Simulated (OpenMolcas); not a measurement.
**Cr⁴⁺ among point charges: CASSCF and CASPT2 levels and susceptibility**

Aim: the splitting of the states of Cr⁴⁺ in the field of 5 point charges, its lowest levels with spin-orbit coupling and its magnetic susceptibility.

Method: state-averaged CASSCF and CASPT2, spin-orbit coupling by RASSI with atomic mean-field integrals. Code: OpenMolcas 26.06.

### 1 The atom as given

| Property | Result |
| --- | --- |
| Species | Cr⁴⁺ (chromium, Z = 24, 20 electrons) |
| Basis | ANO-RCC-VDZP [5s4p2d1f], 34 functions |
| Scalar Hamiltonian | DKH2, point nucleus |
| Inactive shells | 1s 2s 2p 3s 3p |
| Active space | 2 electrons in 5 orbitals (3d) |
| Some configurations of this space | 3d2 |
| Orbitals | optimised for each spin and parity, averaged over all roots |

The outer shells:

3d2
```
3d [↑ ][↑ ][  ][  ][  ]
```

The ion sits among 5 point charges of -2 e arranged as a trigonal bipyramid (D3h), 1.73 Å from the ion, with the axial distance 1.799 Å.

The work runs as a chain of OpenMolcas steps in one folder; each step below is one input file. Labels, J, g values, rates, χT and fits are worked out afterwards by a script from the matrices that RASSI stores.

### 2 One- and two-electron integrals

File a.inp:

```
&GATEWAY
Coord
1

Cr 0.0 0.0 0.0
Basis=ANO-RCC-VDZP
Group=NoSym
NoMove
AngMom=0.0 0.0 0.0
AMFI
XField
5 Angstrom 0
1.730000 0.000000 0.000000 -2.000000
-0.865000 1.498224 0.000000 -2.000000
-0.865000 -1.498224 0.000000 -2.000000
0.000000 0.000000 1.799200 -2.000000
0.000000 0.000000 -1.799200 -2.000000
&SEWARD
```

Command:

```bash
> OMP_NUM_THREADS=1 MOLCAS_MEM=1689 MOLCAS_PROJECT=a pymolcas a.inp > a.log
```

What it wrote:

```text
Basis set label: CR.ANO-RCC...5S4P2D1F.

      Electronic valence basis set:
      ------------------
      Associated Effective Charge  24.000000 au
      Associated Actual Charge     24.000000 au
      Nuclear Model: Point charge

      Shell  nPrim  nBasis  Cartesian Spherical Contaminant
         s      21       5        X
         p      15       4        X
         d      10       2                 X
         f       6       1                 X
                  Relativistic Douglas-Kroll-Hess integrals:
                    - DKH order of Hamiltonian: 2
                    - DKH order of Properties : 0
                  Atomic mean-field integrals
```

### 3 CASSCF: triplets, 10 roots

File a.inp:

```
&RASSCF
FileOrb=start.orb
Symmetry=1
Spin=3
nActEl=2 0 0
Inactive=9
Ras2=5
CIRoot=10 10 1
SDav=10
CIMx=300
Iter=120 100
PrWF=0.3
OrbListing=Nothing
MaxOrb=0
>>> COPY $Project.JobIph JOB001
```

start.orb holds the contracted functions of the basis, ordered by shell, or the orbitals of the step before.

What it wrote, cut to the lines that bear on the results:

```text
[...]
      Number of active orbitals                  5
[...]
      Spin quantum number                      1.0
[...]
      Active orbitals                            5
[...]
      Number of CSFs                            10
      Number of root(s) required                10
[...]
      Convergence after  9 iterations
[...]
      Natural orbitals and occupation numbers for root  1
      sym 1:   0.179343   0.820657  -0.000000   0.820657   0.179343
      Natural orbitals and occupation numbers for root  2
      sym 1:   0.500000   0.500000  -0.000000   0.500000   0.500000
      Natural orbitals and occupation numbers for root  3
      sym 1:   0.500000   0.500000  -0.000000   0.500000   0.500000
::    RASSCF root number  1 Total energy:  -1058.06170004
::    RASSCF root number  2 Total energy:  -1058.05990248
::    RASSCF root number  3 Total energy:  -1058.05986228
[...]
::    RASSCF root number  7 Total energy:  -1058.03463636
::    RASSCF root number  8 Total energy:  -1057.97219163
::    RASSCF root number  9 Total energy:  -1057.95840273
::    RASSCF root number 10 Total energy:  -1057.95840273
```

### 4 CASSCF: singlets, 15 roots

File a.inp:

```
&RASSCF
FileOrb=start.orb
Symmetry=1
Spin=1
nActEl=2 0 0
Inactive=9
Ras2=5
CIRoot=15 15 1
SDav=15
CIMx=300
Iter=120 100
PrWF=0.3
OrbListing=Nothing
MaxOrb=0
>>> COPY $Project.JobIph JOB002
```

Command:

```bash
> OMP_NUM_THREADS=1 MOLCAS_MEM=1689 MOLCAS_PROJECT=a pymolcas a.inp > a.log
```

What it wrote, cut to the lines that bear on the results:

```text
[...]
      Number of active orbitals                  5
[...]
      Spin quantum number                      0.0
[...]
      Active orbitals                            5
[...]
      Number of CSFs                            15
      Number of root(s) required                15
[...]
      Convergence after  7 iterations
[...]
      Natural orbitals and occupation numbers for root  1
      sym 1:   0.528040   0.471960   0.000000   0.471960   0.528040
      Natural orbitals and occupation numbers for root  2
      sym 1:   0.528040   0.528040  -0.000000   0.471960   0.471960
      Natural orbitals and occupation numbers for root  3
      sym 1:   0.755741   0.244263   0.244256   0.755741   0.000000
::    RASSCF root number  1 Total energy:  -1057.98574945
::    RASSCF root number  2 Total energy:  -1057.98574945
::    RASSCF root number  3 Total energy:  -1057.97998081
[...]
::    RASSCF root number 12 Total energy:  -1057.92666363
::    RASSCF root number 13 Total energy:  -1057.92666363
::    RASSCF root number 14 Total energy:  -1057.91911889
::    RASSCF root number 15 Total energy:  -1057.77097270
```

### 5 State interaction with spin-orbit coupling

File a.inp:

```
&RASSI
NrOfJobIphs=2 10 15
1 2 3 4 5 6 7 8 9 10
1 2 3 4 5 6 7 8 9 10 11 12 13 14 15
IphNames
JOB001
JOB002
EJob
SpinOrbit
DIPRint=1.0
SOCoupling=1000.0
Subsets=2
Property=9
'ANGMOM' 1 'ANGMOM' 2 'ANGMOM' 3 'MLTPL  1' 1 'MLTPL  1' 2 'MLTPL  1' 3
'AMFI' 1 'AMFI' 2 'AMFI' 3
SOProperty=3
'ANGMOM' 1 'ANGMOM' 2 'ANGMOM' 3
```

What it wrote, cut to the lines that bear on the results:

```text
SPIN-FREE ENERGIES:
  (Shifted by EMIN (a.u.) =      -1058.0617000397)
 SF State       Relative EMIN(au)   Rel lowest level(eV)    D:o, cm**(-1)      L_eff
     1             0.0000000000        0.0000000000              0.0000         3.0
     2             0.0017975626        0.0489141705            394.5194         3.0
     3             0.0018377634        0.0500080904            403.3425         3.0
     4             0.0093552160        0.2545683967           2053.2326         3.0
     5             0.0093552160        0.2545683967           2053.2326         3.0
     6             0.0270636759        0.7364401385           5939.7903         3.0
     7             0.0270636771        0.7364401721           5939.7906         3.0
    11             0.0759505940        2.0667209501          16669.2286         2.1
    12             0.0759505940        2.0667209501          16669.2286         2.1
    13             0.0817192252        2.2236934000          17935.2968         2.3
[...]
Eigenvalues of complex Hamiltonian:
   -----------------------------------
  (Shifted by EMIN (a.u.) =      -1058.0617000397)
 SO State       Relative EMIN(au)   Rel lowest level(eV)    D:o, cm**(-1)     J-value
     1            -0.0007928845        0.0000000000              0.0000         2.7
     2            -0.0005757637        0.0059081569             47.6525         1.5
     3            -0.0005757637        0.0059081564             47.6525         1.5
     4            -0.0003835534        0.0111384656             89.8378         2.9
     5            -0.0003835534        0.0111384654             89.8378         2.9
     6             0.0017259965        0.0685422440            552.8305         1.7
     7             0.0017661017        0.0696335620            561.6326         1.7
     8             0.0040738563        0.1324307637           1068.1261         1.6
     9             0.0040738563        0.1324307637           1068.1261         1.6
    10             0.0085956637        0.2554754118           2060.5482         3.0
    11             0.0093111146        0.2749438210           2217.5715         3.5
[...]
```

Time for these steps: 4.7 s (1 thread of Arm Neoverse V2, shared host).

Spin-free states, with their symmetry labels:

| state | degeneracy | E (cm-1) | free-ion L (%) |
| --- | --- | --- | --- |
| 3A2 | 1 | 0 | F (100) |
| 3A2 | 1 | 395 | F (100) |
| 3A1 | 1 | 403 | F (100) |
| 3E | 2 | 2053 | F (99) |
| 3E | 2 | 5940 | F (100) |
| 1E | 2 | 16669 | D (98) |
| 1E | 2 | 17935 | D (89) |
| 1A1 | 1 | 18122 | D (89) |
| 3A2 | 1 | 19645 | P (100) |
| 3E | 2 | 22671 | P (99) |
| 1A1 | 1 | 24796 | G (100) |
| 1A2 | 1 | 24827 | G (100) |
| 1E | 2 | 25516 | G (100) |
| 1E | 2 | 28116 | G (89) |
| 1E | 2 | 29637 | G (98) |
| 1A1 | 1 | 31293 | G (87) |
| 1A1 | 1 | 63807 | S (98) |

With spin-orbit coupling:

```json
{"E (cm-1)": "0.0", "Degeneracy": "1", "Label": "A1", "2S+1": "3", "g": ""}
{"E (cm-1)": "47.7", "Degeneracy": "2", "Label": "E", "2S+1": "3", "g": "0.00 0.00 1.99"}
{"E (cm-1)": "89.8", "Degeneracy": "2", "Label": "E", "2S+1": "3", "g": "0.00 0.00 3.93"}
{"E (cm-1)": "552.8", "Degeneracy": "1", "Label": "A1", "2S+1": "3", "g": ""}
{"E (cm-1)": "561.6", "Degeneracy": "1", "Label": "A2", "2S+1": "3", "g": ""}
{"E (cm-1)": "1068", "Degeneracy": "2", "Label": "E", "2S+1": "3", "g": "0.00 0.00 9.99"}
{"E (cm-1)": "2061", "Degeneracy": "1", "Label": "A2", "2S+1": "3", "g": ""}
{"E (cm-1)": "2218", "Degeneracy": "1", "Label": "A1", "2S+1": "3", "g": ""}
{"E (cm-1)": "2255", "Degeneracy": "2", "Label": "E", "2S+1": "3", "g": "0.00 0.00 2.04"}
{"E (cm-1)": "2354", "Degeneracy": "2", "Label": "E", "2S+1": "3", "g": "0.00 0.00 5.98"}
{"E (cm-1)": "5811", "Degeneracy": "2", "Label": "E", "2S+1": "3", "g": "0.00 0.00 0.01"}
{"E (cm-1)": "6160", "Degeneracy": "2", "Label": "E", "2S+1": "3", "g": "0.00 0.00 4.00"}
{"E (cm-1)": "6457", "Degeneracy": "2", "Label": "", "2S+1": "3", "g": "0.00 0.00 7.99"}
{"E (cm-1)": "16816", "Degeneracy": "2", "Label": "E", "2S+1": "1", "g": "0.00 0.00 2.01"}
{"E (cm-1)": "18076", "Degeneracy": "2", "Label": "E", "2S+1": "1", "g": "0.00 0.00 4.01"}
{"E (cm-1)": "18205", "Degeneracy": "1", "Label": "A1", "2S+1": "1", "g": ""}
{"E (cm-1)": "19843", "Degeneracy": "2", "Label": "E", "2S+1": "3", "g": "0.00 0.00 3.97"}
{"E (cm-1)": "19872", "Degeneracy": "1", "Label": "A1", "2S+1": "3", "g": ""}
{"E (cm-1)": "22679", "Degeneracy": "1", "Label": "A2", "2S+1": "3", "g": ""}
{"E (cm-1)": "22711", "Degeneracy": "1", "Label": "A1", "2S+1": "3", "g": ""}
{"E (cm-1)": "22870", "Degeneracy": "2", "Label": "E", "2S+1": "3", "g": "0.00 0.00 2.00"}
{"E (cm-1)": "23055", "Degeneracy": "2", "Label": "E", "2S+1": "3", "g": "0.00 0.00 5.98"}
{"E (cm-1)": "24975", "Degeneracy": "1", "Label": "A1", "2S+1": "1", "g": ""}
{"E (cm-1)": "25007", "Degeneracy": "1", "Label": "A2", "2S+1": "1", "g": ""}
```

Labels of spin-orbit levels are those of the rotation subgroup (D3 for D3h). Principal g values are given for doublets only; a zero marks a field direction without first-order Zeeman splitting.

Powder χT (cm³ K/mol): 0.01 at 2 K, 0.03 at 5 K, 0.05 at 10 K, 0.10 at 20 K, 0.25 at 50 K, 0.38 at 100 K, 0.46 at 150 K, 0.53 at 200 K, 0.60 at 250 K, 0.67 at 300 K.

### 6 CASPT2: IPEA 0.25, imaginary shift 0.1 (closed shells correlated: 3s 3p)

File a.inp:

```
>>> COPY JOB001 $Project.JobIph
&CASPT2
Multistate=10 1 2 3 4 5 6 7 8 9 10
NoMult
Frozen=5
IPEA=0.25
Imaginary=0.1
MaxIter=60
WThr=0.0 0.3 0.05
PrWF=0.5
NoMix
>>> COPY JOB002 $Project.JobIph
&CASPT2
Multistate=15 1 2 3 4 5 6 7 8 9 10 11 12 13 14 15
NoMult
Frozen=5
IPEA=0.25
Imaginary=0.1
MaxIter=60
WThr=0.0 0.3 0.05
PrWF=0.5
NoMix
```

What it wrote, cut to the lines that bear on the results:

```text
[...]
      Active orbitals                            5
[...]
      E2 (Variational):          -0.2302642528
      Total energy:           -1058.2919642925
[...]
::    CASPT2 Root  1     Total energy:  -1058.29196429
::    CASPT2 Root  2     Total energy:  -1058.29187856
[...]
::    CASPT2 Root 12     Total energy:  -1058.16250176
::    CASPT2 Root 13     Total energy:  -1058.16250171
::    CASPT2 Root 14     Total energy:  -1058.15546113
::    CASPT2 Root 15     Total energy:  -1058.03688382
```

Time for this run: 1.9 s (1 thread of Arm Neoverse V2, shared host).

SS-CASPT2: lowest energy less the reference's lowest, -0.2303 hartree; reference weights 0.955 to 0.965.

States without spin-orbit coupling:

| state | degeneracy | E (cm-1) | free-ion L (%) |
| --- | --- | --- | --- |
| 3A2 | 1 | 0 | F (100) |
| 3A2 | 1 | 19 | F (100) |
| 3A1 | 1 | 21 | F (100) |
| 3E | 2 | 1693 | F (99) |
| 3E | 2 | 6684 | F (100) |
| 1E | 2 | 13618 | D (98) |
| 1A1 | 1 | 15125 | D (89) |
| 1E | 2 | 15237 | D (89) |
| 3A2 | 1 | 16847 | P (100) |
| 3E | 2 | 19975 | P (99) |
| 1A1 | 1 | 22546 | G (100) |
| 1A2 | 1 | 22604 | G (100) |
| 1E | 2 | 24102 | G (100) |
| 1E | 2 | 26188 | G (89) |
| 1E | 2 | 28414 | G (98) |
| 1A1 | 1 | 29959 | G (87) |
| 1A1 | 1 | 55984 | S (98) |

With spin-orbit coupling:

```tsv
E (cm-1)	Degeneracy	Label	2S+1	g
0	2	E	3	0.00 0.00 1.99
300	1	A1	3	
400	2	E	3	0.00 0.00 3.90
510	1	A1	3	
510	1	A2	3	
1020	2	E	3	0.00 0.00 9.99
2030	1	A2	3	
2220	1	A1	3	
2250	2	E	3	0.00 0.00 2.08
2330	2	E	3	0.00 0.00 5.98
6870	2	E	3	
7220	2	E	3	0.00 0.00 4.00
7530	2		3	0.00 0.00 7.99
14110	2	E	1	0.00 0.00 2.00
15550	1	A1	1	
15710	2	E	1	0.00 0.00 4.01
17370	2	E	3	0.00 0.00 3.98
17400	1	A1	3	
20310	1	A2	3	
20340	1	A1	3	
20500	2	E	3	0.00 0.00 2.00
20690	2	E	3	0.00 0.00 5.98
23060	1	A1	1	
23110	1	A2	1
```

Powder χT (cm³ K/mol): 0.13 at 2 K, 0.13 at 5 K, 0.14 at 10 K, 0.15 at 20 K, 0.19 at 50 K, 0.26 at 100 K, 0.34 at 150 K, 0.43 at 200 K, 0.52 at 250 K, 0.61 at 300 K.

### 7 The methods side by side

A. CASSCF
B. SS-CASPT2, IPEA 0.25, imaginary shift 0.1 (closed shells correlated: 3s 3p)

| method | ground state | first state of that spin (cm-1) | first gap with spin-orbit (cm-1) | χT at 300 K |
| --- | --- | --- | --- | --- |
| A | 3A2 | 3A2 394.5 | 47.7 | 0.67 |
| B | 3A2 | 3A2 18.82 | 296.8 | 0.61 |

### 8 Results

| quantity | value |
| --- | --- |
| method | SS-CASPT2, IPEA 0.25, imaginary shift 0.1 (closed shells correlated: 3s 3p) |
| spin-free ground state | 3A2, 1-fold in its orbital part |
| first state of the same spin within the active space | 3A2 at 18.8 cm⁻¹ |
| lowest level | 2-fold E, g = 0.00, 0.00, 1.99 |
| next level | 296.8 cm⁻¹ |
| χT at 300 K | 0.61 cm³ K/mol |
| effective moment at 300 K | 2.20 μB |

Cost by method:

| method | time of its own steps | time with the reference |
| --- | --- | --- |
| A. CASSCF | 4.7 s | 4.7 s |
| B. SS-CASPT2, IPEA 0.25, imaginary shift 0.1, +3s 3p | 1.9 s | 6.6 s |

Times are of one thread on a shared host.

What this shows: The spin-free ground state (3A2) comes to 100 % from free-ion F terms and keeps the highest spin of the shell. χT at 300 K is 0.61, against 1.00 cm³ K/mol for the spin alone, so spin-orbit coupling lowers it. CASPT2 does not keep the components of a term degenerate, and the means are used. The field of point charges can differ much from that of real complexes. Point charges carry no covalency, so the field is a model and not that of real ligands.
